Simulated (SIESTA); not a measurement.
ZrB under changes of volume

One of the cells (12.819 Å³/atom); the others are scaled copies at fixed shape and fractional positions:

```
Zr B
1.0
     0.00000    2.34040    2.34040
     2.34040    0.00000    2.34040
     2.34040    2.34040    0.00000
Zr B
1 1
Cartesian
  0.0000 0.0000 0.0000
  2.3404 2.3404 2.3404
```

* Program: SIESTA 5.4.2
* Functional: PBE
* Potentials or basis: PseudoDojo 0.4 standard (PBE files)
* Basis: DZP (energy shift 0.002 Ry)
* Grid cutoff: 800 Ry
* Energy shift: 0.002 Ry
* k mesh: 10 × 10 × 10
* Occupations: fermi-dirac, width 0.05 eV
* Spin: no spin polarisation

```tsv
volume (Å³/atom)	energy over the lowest point (meV/atom)	pressure (GPa)
11.814	340.25	55.3
12.065	259.24	48.1
12.317	189.13	41.5
12.819	?	?
13.071	35.22	24.9
13.322	0.00	20.2
```

**Question.** What does the run at 12.819 Å³/atom give?

**Answer.** Energy over the lowest point 78.00 meV/atom; pressure 29.9 GPa.

Worked out: A Birch-Murnaghan fit of order 3 (a polynomial in V^(-2/3)) to the other rows has no minimum within the range. It gives 78.15 meV/atom at 12.819 Å³/atom, against the run's 78.00, and -dE/dV = 29.8 GPa, against 29.9.

Energies are extrapolated to zero smearing.

Caveats: semicore shells carry a single zeta, which can move pressures by several GPa and volumes by a few percent; the basis of atomic orbitals isn't converged, which shifts pressures, moduli and gaps.

Run times: 6 timed runs behind this (PBE single point; inputs of 2 atoms) took 2.3 to 3.3 min of wall time each (median 2.9 min), on one thread of AMD EPYC 7R43 (Zen 3). Launch command of the longest: `siesta < ZrB.fdf > ZrB.out 2>&1`. The hosts were shared with other jobs.
